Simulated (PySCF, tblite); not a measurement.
# C6H10BBrO2: geometry, infrared bands and NMR shifts

What infrared bands and NMR shifts should C6H10BBrO2 (`CCCOB(O)C1=C[C@H]1Br`) show?

Computed with tblite 0.8.0 and PySCF 2.14.0, with density-fitted response routines of our own, on a single molecule in the gas phase. Atoms are numbered from 0 throughout.

## Step 1: Starting geometry

20 atoms, charge 0, multiplicity 1; geometry from: force field or distance geometry start.

Bonds of the start (Å): C0–C1 1.49, C1–C2 1.53, C2–O3 1.39, O3–B4 1.46, B4–O5 1.48, B4–C6 1.56, C6–C7 1.35, C7–C8 1.49, C8–Br9 1.93, C8–C6 1.49, C0–H10 1.12, C0–H11 1.09, C0–H12 1.13, C1–H13 1.12, C1–H14 1.13, C2–H15 1.11, C2–H16 1.12, O5–H17 1.01, C7–H18 1.10, C8–H19 1.11.

## Step 2: Relaxing the molecule with GFN2-xTB

What the job is given:

```
{"job": {"kind": "relax", "xc": "GFN2-xTB", "basis": "xTB"}, "charge": 0, "multiplicity": 1}
C     -2.726900     0.857300    -0.655600
C     -2.168600    -0.069300     0.366300
C     -0.681900    -0.366200     0.191900
O     -0.394400    -0.944600    -1.044400
B      1.047500    -1.173300    -1.069900
O      1.455300    -2.589200    -0.973200
C      2.031500    -0.115400    -0.469600
C      3.328900     0.262800    -0.374100
C      2.327700     1.092200     0.357500
Br     1.914800     2.834800    -0.362300
H     -3.281200     0.228200    -1.397800
H     -1.983000     1.450000    -1.196500
H     -3.421800     1.545300    -0.096100
H     -2.741000    -1.029900     0.441300
H     -2.290100     0.430300     1.375700
H     -0.323900    -1.051700     0.990000
H     -0.084400     0.573000     0.324500
H      1.364500    -2.902400    -0.018700
H      4.366900     0.061100    -0.660300
H      2.254900     0.917700     1.448900
```

On the command line:

```console
$ OMP_NUM_THREADS=1 python probes_run.py task.json out
```

The driver reads the jobs from task.json and runs them one after another.

What it wrote:

```text
step      E/eV     max force
  0    -852.03389    2.781
  1    -852.50967    1.771
  2    -852.69041    1.948
  3    -852.78034    0.863
  4    -852.83728    0.788
  5    -852.88501    0.519
  6    -852.92248    0.623
  7    -852.97207    0.664
  8    -853.02384    0.618
  9    -853.10044    0.747
 10    -853.19789    0.968
 11    -853.32225    1.491
 12    -853.46596    1.561
 13    -853.61270    1.101
 14    -853.69063    1.519
 15    -853.52061    4.667
 16    -853.79681    0.842
 17    -853.82665    0.546
 18    -853.87425    0.429
 19    -853.90244    0.438
 20    -853.93205    0.344
 21    -853.95783    0.326
 22    -853.98508    0.351
 23    -854.01654    0.417
 24    -854.04738    0.367
 25    -854.07242    0.460
 26    -854.09489    0.438
 27    -854.11838    0.523
 28    -854.13744    0.411
 29    -854.14897    0.202
 30    -854.15399    0.200
 31    -854.15945    0.245
 32    -854.16395    0.206
 33    -854.16817    0.164
 34    -854.17251    0.177
 35    -854.17870    0.228
 36    -854.18617    0.253
 37    -854.19254    0.197
 38    -854.19616    0.096
 39    -854.19809    0.088
 40    -854.19993    0.116
 41    -854.20236    0.130
 42    -854.20500    0.118
 43    -854.20771    0.116
 44    -854.21083    0.151
 45    -854.21519    0.219
 46    -854.22090    0.233
 47    -854.22804    0.229
 48    -854.23537    0.198
 49    -854.24232    0.183
 50    -854.25023    0.201
 51    -854.26274    0.246
 52    -854.27085    0.180
 53    -854.27589    0.154
 54    -854.27929    0.160
 55    -854.28411    0.225
 56    -854.28980    0.168
 57    -854.29738    0.178
 58    -854.30032    0.184
 59    -854.30599    0.153
 60    -854.31159    0.142
 61    -854.31512    0.209
 62    -854.31534    0.259
 63    -854.32024    0.118
 64    -854.32200    0.094
 65    -854.32543    0.087
 66    -854.32688    0.090
 67    -854.32846    0.085
 68    -854.32924    0.068
 69    -854.33012    0.058
 70    -854.33093    0.064
 71    -854.33189    0.071
 72    -854.33255    0.060
 73    -854.33300    0.054
 74    -854.33334    0.044
 75    -854.33367    0.041
 76    -854.33395    0.042
 77    -854.33418    0.037
 78    -854.33438    0.039
 79    -854.33458    0.030
 80    -854.33475    0.029
 81    -854.33489    0.028
 82    -854.33501    0.024
 83    -854.33512    0.023
 84    -854.33519    0.016
 85    -854.33524    0.017
 86    -854.33529    0.017
 87    -854.33537    0.018
 88    -854.33548    0.024
 89    -854.33560    0.030
 90    -854.33572    0.030
 91    -854.33585    0.025
 92    -854.33599    0.028
 93    -854.33614    0.032
 94    -854.33629    0.024
 95    -854.33643    0.025
 96    -854.33655    0.021
 97    -854.33665    0.024
 98    -854.33675    0.027
 99    -854.33686    0.026
100    -854.33700    0.028
101    -854.33716    0.027
102    -854.33731    0.024
103    -854.33742    0.023
104    -854.33750    0.023
105    -854.33759    0.022
106    -854.33770    0.026
107    -854.33785    0.034
108    -854.33806    0.038
109    -854.33832    0.072
110    -854.33863    0.054
111    -854.33895    0.046
112    -854.33928    0.038
113    -854.33964    0.043
114    -854.34018    0.056
115    -854.34077    0.052
116    -854.34127    0.054
117    -854.34165    0.051
118    -854.34193    0.048
119    -854.34223    0.040
120    -854.34255    0.035
121    -854.34293    0.028
122    -854.34304    0.031
123    -854.34318    0.023
124    -854.34329    0.018
125    -854.34335    0.016
126    -854.34341    0.015
127    -854.34347    0.015
128    -854.34353    0.020
129    -854.34360    0.024
130    -854.34370    0.024
131    -854.34383    0.023
132    -854.34398    0.025
133    -854.34413    0.030
134    -854.34430    0.034
135    -854.34456    0.039
136    -854.34498    0.047
137    -854.34568    0.068
138    -854.34651    0.105
139    -854.34723    0.150
140    -854.34929    0.119
141    -854.35135    0.075
142    -854.35196    0.189
143    -854.35404    0.077
144    -854.35556    0.099
145    -854.35740    0.121
146    -854.35912    0.095
147    -854.36079    0.072
148    -854.36269    0.090
149    -854.36323    0.109
150    -854.36394    0.083
151    -854.36476    0.069
152    -854.36526    0.065
153    -854.36586    0.083
154    -854.36650    0.095
155    -854.36765    0.096
156    -854.36934    0.110
157    -854.37118    0.081
158    -854.37265    0.093
159    -854.36903    0.280
160    -854.37448    0.145
161    -854.37539    0.102
162    -854.37702    0.075
163    -854.37811    0.298
164    -854.38032    0.094
165    -854.38151    0.077
166    -854.38550    0.161
167    -854.38741    0.171
168    -854.38965    0.113
169    -854.39145    0.182
170    -854.39277    0.198
171    -854.39370    0.111
172    -854.39478    0.068
173    -854.39562    0.065
174    -854.39649    0.069
175    -854.39697    0.044
176    -854.39722    0.033
177    -854.39742    0.032
178    -854.39756    0.024
179    -854.39767    0.038
180    -854.39780    0.022
181    -854.39796    0.022
182    -854.39807    0.019
183    -854.39815    0.019
184    -854.39823    0.018
185    -854.39830    0.016
186    -854.39835    0.022
187    -854.39838    0.016
188    -854.39841    0.015
189    -854.39846    0.016
190    -854.39854    0.027
191    -854.39862    0.030
192    -854.39869    0.030
193    -854.39878    0.021
194    -854.39889    0.023
195    -854.39900    0.019
196    -854.39910    0.026
197    -854.39918    0.021
198    -854.39925    0.017
199    -854.39934    0.018
200    -854.39942    0.018
201    -854.39948    0.018
202    -854.39953    0.015
203    -854.39958    0.022
204    -854.39963    0.023
205    -854.39969    0.032
206    -854.39976    0.020
207    -854.39984    0.019
208    -854.39992    0.017
209    -854.40001    0.020
210    -854.40008    0.016
211    -854.40013    0.012
212    -854.40017    0.012
213    -854.40021    0.013
214    -854.40025    0.015
215    -854.40030    0.015
216    -854.40034    0.018
217    -854.40037    0.015
218    -854.40041    0.016
219    -854.40047    0.014
220    -854.40054    0.019
221    -854.40062    0.021
222    -854.40071    0.020
223    -854.40078    0.016
224    -854.40082    0.019
225    -854.40086    0.016
226    -854.40088    0.012
227    -854.40093    0.009
```

Relaxation path: (not every step is listed)

| step | energy from step 0 (eV) | largest force (eV/Å) |
| --- | --- | --- |
| 0 | 0.0000 | 2.7811 |
| 1 | -0.4758 | 1.7714 |
| 2 | -0.6565 | 1.9480 |
| 3 | -0.7464 | 0.8633 |
| 4 | -0.8034 | 0.7880 |
| 5 | -0.8511 | 0.5188 |
| 6 | -0.8886 | 0.6225 |
| 7 | -0.9382 | 0.6642 |
| 8 | -0.9899 | 0.6177 |
| 29 | -2.1151 | 0.2015 |
| 50 | -2.2163 | 0.2015 |
| 71 | -2.2980 | 0.0707 |
| 92 | -2.3021 | 0.0276 |
| 113 | -2.3057 | 0.0435 |
| 134 | -2.3104 | 0.0338 |
| 155 | -2.3338 | 0.0962 |
| 176 | -2.3633 | 0.0327 |
| 197 | -2.3653 | 0.0212 |
| 218 | -2.3665 | 0.0158 |
| 222 | -2.3668 | 0.0205 |
| 223 | -2.3669 | 0.0163 |
| 224 | -2.3669 | 0.0194 |
| 225 | -2.3670 | 0.0158 |
| 226 | -2.3670 | 0.0123 |
| 227 | -2.3670 | 0.0093 |

Close pairs (by a distance rule), those that changed most:

| bond | before (Å) | after (Å) | change (Å) |
| --- | --- | --- | --- |
| B4–O5 | 1.477 | 1.353 | -0.123 |
| O3–B4 | 1.460 | 1.346 | -0.114 |
| O5–H17 | 1.009 | 0.958 | -0.050 |
| C8–Br9 | 1.930 | 1.980 | +0.050 |
| C1–H14 | 1.133 | 1.091 | -0.042 |
| C6–C7 | 1.355 | 1.315 | -0.039 |
| C0–H12 | 1.127 | 1.087 | -0.039 |
| C0–C1 | 1.488 | 1.524 | +0.036 |

The next job starts from the end point, and lists it.

## Step 3: Harmonic vibrations with GFN2-xTB

What the job is given:

```
{"job": {"kind": "ir", "xc": "GFN2-xTB", "basis": "xTB"}, "charge": 0, "multiplicity": 1}
C     -1.637694     0.769017    -1.001502
C     -2.124437     0.050709     0.251166
C     -0.973535    -0.445832     1.128481
O     -0.279079    -1.511268     0.512740
B      0.843237    -1.415176    -0.223453
O      1.330507    -2.539911    -0.797154
C      1.676459    -0.121944    -0.475772
C      2.298579     0.696618    -1.296413
C      2.432334     1.024151     0.123613
Br     1.463225     2.582409     0.867955
H     -1.023740     0.107480    -1.610146
H     -1.046814     1.641651    -0.733108
H     -2.485091     1.098132    -1.598165
H     -2.741415    -0.805110    -0.030095
H     -2.732087     0.730090     0.850289
H     -1.370496    -0.842898     2.069040
H     -0.295383     0.381943     1.354205
H      0.801974    -3.320626    -0.625512
H      2.515896     1.029513    -2.280822
H      3.342414     0.901733     0.692226
```

What it wrote:

```text
mode    cm-1     km/mol
  1      22.9      2.25
  2      60.1      0.51
  3      72.3      0.39
  4      87.4      1.63
  5     119.9      0.28
  6     165.7      0.51
  7     182.1      0.71
  8     230.6      7.88
  9     241.9      0.07
 10     302.1      2.41
 11     327.7      1.75
 12     403.0      8.83
 13     471.7      9.47
 14     484.5      2.33
 15     546.0      0.64
 16     566.6      0.25
 17     603.6     18.96
 18     615.4    218.96
 19     720.4     22.62
 20     806.4      4.20
 21     879.3     98.99
 22     921.7     21.17
 23     926.6      5.69
 24     934.6     39.09
 25     953.6     12.92
 26     996.6     56.78
 27    1037.0     10.58
 28    1112.0      1.48
 29    1118.4     30.20
 30    1142.5      0.54
 31    1161.5     59.95
 32    1210.7    136.01
 33    1230.2     19.92
 34    1245.5    171.84
 35    1255.7    104.34
 36    1290.3    493.32
 37    1336.4     46.29
 38    1341.9      2.16
 39    1414.9      2.14
 40    1463.9      2.16
 41    1470.8      1.15
 42    1501.5      3.88
 43    1503.1      5.41
 44    1800.6     53.25
 45    2931.2     32.29
 46    2953.5     14.49
 47    2985.5     38.44
 48    2995.4     20.37
 49    3027.9     43.04
 50    3035.9     19.24
 51    3039.2     34.46
 52    3044.2     26.09
 53    3243.8      0.28
 54    3611.9     21.04
```

The strongest bands and the atoms that carry them (share of the mass-weighted mode):

| cm⁻¹ | km/mol | atoms |
| --- | --- | --- |
| 615 | 219.0 | H17 55 %, B4 21 %, O5 12 % |
| 879 | 99.0 | C2 23 %, H17 18 %, H15 11 % |
| 997 | 56.8 | C6 34 %, C7 20 %, C8 20 %, H17 16 % |
| 1162 | 60.0 | C8 52 %, C7 29 %, C6 12 % |
| 1211 | 136.0 | H19 57 %, B4 15 % |
| 1246 | 171.8 | B4 45 %, O5 13 % |
| 1256 | 104.3 | H14 29 %, H13 18 %, B4 13 %, H15 11 % |
| 1290 | 493.3 | B4 36 %, O3 24 %, H16 14 % |

## Step 4: Nuclear shieldings: PBE0/pcSseg-1

Settings changed since step 3:

```diff
@@ -1,2 +1,2 @@
-{"job": {"kind": "ir", "xc": "GFN2-xTB", "basis": "xTB"}, "charge": 0, "multiplicity": 1}
+{"job": {"kind": "nmr", "xc": "PBE0", "basis": "pcSseg-1"}, "charge": 0, "multiplicity": 1}
 C     -1.637694     0.769017    -1.001502
```

Level: GIAO PBE0/pcSseg-1 NMR shielding, non-relativistic, gas phase.

What it wrote:

```text
coarse grid: 78672 points
cycle   1  E = -2982.9070639242  dE =  2.548e-01  |g| = 1.072e+00  |ddm| = 4.004e+00
cycle   2  E = -2982.7968599411  dE =  1.102e-01  |g| = 1.205e+00  |ddm| = 1.337e+00
cycle   3  E = -2983.0418953808  dE = -2.450e-01  |g| = 2.192e-01  |ddm| = 9.181e-01
cycle   4  E = -2983.0494957834  dE = -7.600e-03  |g| = 4.997e-02  |ddm| = 1.511e-01
cycle   5  E = -2983.0499073702  dE = -4.116e-04  |g| = 1.792e-02  |ddm| = 5.547e-02
cycle   6  E = -2983.0499817805  dE = -7.441e-05  |g| = 5.514e-03  |ddm| = 1.996e-02
cycle   7  E = -2983.0499882887  dE = -6.508e-06  |g| = 1.363e-03  |ddm| = 5.112e-03
final grid: 167672 points
cycle   8  E = -2983.0500279663  dE =  6.900e-07  |g| = 2.251e-03  |ddm| = 3.971e-03
cycle   9  E = -2983.0500252604  dE =  2.706e-06  |g| = 4.017e-03  |ddm| = 5.355e-03
cycle  10  E = -2983.0500292140  dE = -3.954e-06  |g| = 3.206e-04  |ddm| = 3.359e-03
cycle  11  E = -2983.0500292410  dE = -2.700e-08  |g| = 3.597e-05  |ddm| = 3.380e-04
cycle  12  E = -2983.0500292412  dE = -1.746e-10  |g| = 1.028e-05  |ddm| = 2.943e-05
converged SCF energy = -2983.0500292412

GIAO shielding tensors (ppm)
atom      isotropic    diamagn.    paramagn.     s11        s22        s33       span
  0 C      173.178     249.399     -76.221    161.335    174.952    183.246     21.911
  1 C      157.010     248.493     -91.483    148.568    152.587    169.874     21.306
  2 C      116.251     245.695    -129.444     89.204    106.817    152.734     63.530
  3 O      197.756     395.993    -198.237     58.627    224.626    310.015    251.389
  4 B       75.279     194.162    -118.883     57.351     74.871     93.615     36.264
  5 O      210.664     382.122    -171.457    114.462    246.910    270.621    156.159
  6 C       48.545     249.176    -200.631    -93.111     42.803    195.944    289.055
  7 C       45.840     258.695    -212.855   -103.835     62.322    179.032    282.867
  8 C      139.129     247.100    -107.971     84.132     96.658    236.597    152.465
  9 Br    2043.963    3125.254   -1081.291   1399.794   1764.008   2968.085   1568.290
 10 H       30.887      32.418      -1.531     27.308     30.806     34.546      7.238
 11 H       30.649      31.243      -0.593     25.140     29.101     37.707     12.567
 12 H       30.734      28.911       1.823     25.732     28.076     38.393     12.662
 13 H       30.051      29.876       0.175     25.672     28.156     36.326     10.654
 14 H       30.269      29.673       0.596     26.053     28.024     36.731     10.678
 15 H       27.431      29.459      -2.028     22.908     26.907     32.477      9.569
 16 H       26.853      31.441      -4.588     22.678     25.416     32.465      9.787
 17 H       27.409      30.143      -2.734     21.552     23.384     37.291     15.740
 18 H       23.526      32.702      -9.176     18.714     24.992     26.871      8.157
 19 H       27.187      30.065      -2.878     19.148     24.934     37.478     18.329
```

Wall time 2.3 min (1 thread of Arm Neoverse N1, shared host); peak memory 1.1 GiB.

The references, computed at this level on geometries of the same kind, shield at (ppm): ¹H TMS 31.72, ¹³C TMS 186.9, ¹⁷O H2O 336.1, ¹¹B BF3·OEt2 100.1, ⁷⁹Br HBr 2622. Their shielding less the atom's gives the shift. The references are single molecules in the gas phase, so shifts against H2O, NH3, PH3, H3PO4 or CFCl3 are not on the usual liquid scales and can be off by tens of ppm. Atoms listed in one row are averaged.

| atoms | environment | σ (ppm) | δ (ppm) | δ scaled to CDCl3 |
| --- | --- | --- | --- | --- |
| C7 | alkene CH | 45.8 | 141.1 | 135.8 |
| C6 | fully substituted alkene carbon | 48.5 | 138.4 | 133.1 |
| C2 | sp3 CH2 bonded to O | 116.3 | 70.7 | 67.1 |
| C8 | three-membered-ring carbon bearing a halogen | 139.1 | 47.8 | 29.9 |
| C1 | sp3 CH2 | 157.0 | 29.9 | 27.3 |
| C0 | methyl carbon | 173.2 | 13.7 | 11.5 |
| H18 | hydrogen on an alkene CH | 23.53 | 8.19 | 7.83 |
| H16 | hydrogen on an sp3 CH2 bonded to O | 26.85 | 4.86 | 4.69 |
| H19 | hydrogen on a three-membered-ring carbon bearing a halogen | 27.19 | 4.53 | 4.38 |
| H17 | hydrogen on an oxygen bonded to B | 27.41 | 4.31 | – |
| H15 | hydrogen on an sp3 CH2 bonded to O | 27.43 | 4.29 | 4.15 |
| H13 | hydrogen on an sp3 CH2 | 30.05 | 1.67 | 1.68 |
| H14 | hydrogen on an sp3 CH2 | 30.27 | 1.45 | 1.47 |
| H10, H11, H12 | hydrogen on a methyl carbon | 30.76 | 0.96 | 1.01 |
| O3 | oxygen bonded to C, B | 197.8 | 138.3 | – |
| O5 | oxygen bonded to B, H | 210.7 | 125.4 | – |
| B4 | boron bonded to C, 2 O | 75.3 | 24.8 | – |
| Br9 | bromine bonded to C | 2044 | 578 | – |

The scaled column applies a straight-line fit of computed shieldings to shifts measured in CDCl3, with any fitted terms for Cl, Br or S neighbours (root-mean-square error 0.16 ppm for H, 1.9 ppm for C).

The run also stored atomic charges by several schemes (e):

| atoms | Mulliken | IAO | Hirshfeld | ESP fit |
| --- | --- | --- | --- | --- |
| C0 | -0.31 | -0.42 | -0.12 | -0.07 |
| C1 | -0.28 | -0.26 | -0.07 | 0.00 |
| C2 | 0.05 | -0.05 | 0.01 | 0.26 |
| O3 | -0.51 | -0.40 | -0.17 | -0.57 |
| B4 | 0.60 | 0.48 | 0.25 | 0.79 |
| O5 | -0.39 | -0.54 | -0.26 | -0.74 |
| C6 | -0.13 | -0.10 | -0.05 | -0.11 |
| C7 | -0.04 | -0.10 | -0.02 | -0.10 |
| C8 | -0.16 | -0.15 | -0.03 | -0.21 |
| Br9 | -0.20 | -0.14 | -0.09 | -0.15 |

Mayer bond orders: C0–C1 1.05, C1–C2 1.04, C2–O3 0.86, O3–B4 1.17, B4–O5 1.29, B4–C6 0.88, C6–C7 1.59, C7–C8 1.00, C8–Br9 0.92, C8–C6 0.91.

Ring of atoms C6, C7, C8: NICS(0) -28.6, NICS(1) -8.2, NICS(1)zz -17.5 ppm (means of both faces; NICS(1) differs between them: -9.8 and -6.5).

The two faces differ (NICS(1)zz -13.8 and -21.3 ppm).

In rings of three or four atoms NICS is ruled by the nearby σ bonds, so it says little on aromaticity.

The fields below are evaluated on a grid from the run's orbitals.

Frontier orbitals at PBE0/pcSseg-1, with the share of their density that lies nearest to each atom:

| orbital | energy (eV) | lies on |
| --- | --- | --- |
| HOMO | -7.46 | Br9 69 %; C8 9 %; C6 7 % |
| LUMO | -0.96 | C6, C7 about 30 % each; B4 13 %; H18 9 % |

ELF in a plane through or near 5 of the atoms.

Ten even steps from ' ' (0.00) to '@' (0.99):
```
                                                        
                                                        
                                                        
                                                        
                                                        
                            ..####--                    
                          ..%%@@@@##::..                
          ..--====--..    --%%@@@@##++==..              
          --**--::**##==    ::++==--++++..              
        ..==**::--%%%%**..  ..******%%++--::..          
        ..==**%%%%##****--    ......--##@@@@##..        
          --++**++++**##==::..      ::@@@@@@@@::        
                    ::====::::----    ::##**..          
                ==####%%##::    ::..                    
              --##@@++--##==..                          
              ..==++++%%@@@@%%                          
                    ..++%%%%**                          
                                                        
                                                        
                                                        
```
The map spans 11.7 Å across and 11.9 Å up, centred on the molecule. Atoms in the plane (x, y in Å): C0 (1.4, 1.0), O5 (-1.2, -2.6), C7 (-2.5, 0.6), H11 (0.8, 1.8), H17 (-0.6, -3.3).

log10 of the density (e/Å³) in the same plane.

Ten even steps from '0' (-4.0) to '9' (0.9):
```
0000000000000000000000000000
0000000000000000000000000000
0000000000000000000000000000
0000000011111000000000000000
0000000123332222221100000000
0000112333433345544322000000
0001234444444557766543210000
0002356666544568887654320000
0013467897655567898765421000
0013467898765556788765432000
0012456788776555667776532000
0001345567776665555666532000
0000123456777666544444321000
0000012467998665543222100000
0000002468998654331100000000
0000001356778653200000000000
0000000234555542000000000000
0000000001233220000000000000
0000000000000000000000000000
0000000000000000000000000000
```
The map spans 11.7 Å across and 11.9 Å up, centred on the molecule. Atoms in the plane (x, y in Å): C0 (1.4, 1.0), O5 (-1.2, -2.6), C7 (-2.5, 0.6), H11 (0.8, 1.8), H17 (-0.6, -3.3).

On the surface of density 0.002 e/bohr³ the electrostatic potential runs from -1.17 V near O5 to 2.01 V near H17.

## Step 5: Outcome

| quantity | value |
| --- | --- |
| strongest single infrared mode (GFN2-xTB) | 1290 cm⁻¹, 493 km/mol |
| zero-point energy (GFN2-xTB) | 96.0 kcal/mol |
| ¹³C shifts against TMS (PBE0/pcSseg-1) | 141.1, 138.4, 70.7, 47.8, 29.9, 13.7 ppm |
| ¹H shifts against TMS (PBE0/pcSseg-1, means over atoms taken as alike) | 8.19, 4.86, 4.53, 4.31, 4.29, 1.67, 1.45, 0.96 ppm |
| ¹⁷O shifts against H2O (PBE0/pcSseg-1) | 138.3, 125.4 ppm |
| ¹¹B shifts against BF3·OEt2 (PBE0/pcSseg-1) | 24.8 ppm |
| ⁷⁹Br shifts against HBr (PBE0/pcSseg-1) | 578 ppm |
| surface potential, least and greatest | -1.17 V and 2.01 V |

Relaxing lowered the energy by 2.367 eV in 227 steps; the close pair that moved most is B4–O5, from 1.477 to 1.353 Å. No mode is imaginary among the 54: a minimum at this level. The strongest single mode, at 1290 cm⁻¹, is carried by B4, O3, H16. GFN2-xTB is a fitted tight-binding method: band positions and strengths are rough. Its intensities can rank the bands wrongly. C8 stands next to heavy halogen, whose spin-orbit shielding this run leaves out, so the computed shift lies too far downfield, most of all for carbon beside Br or I. At PBE0/pcSseg-1: The largest span, 1568 ppm, is at Br9, where the paramagnetic term is -1081 ppm. At PBE0/pcSseg-1, counted by nearest atom on the grid, the HOMO lies on Br9 69 %; C8 9 %, the LUMO on C6, C7 about 30 % each; B4 13 %. Spin-orbit coupling is left out, which matters for shieldings and couplings at and beside the heavy atoms.
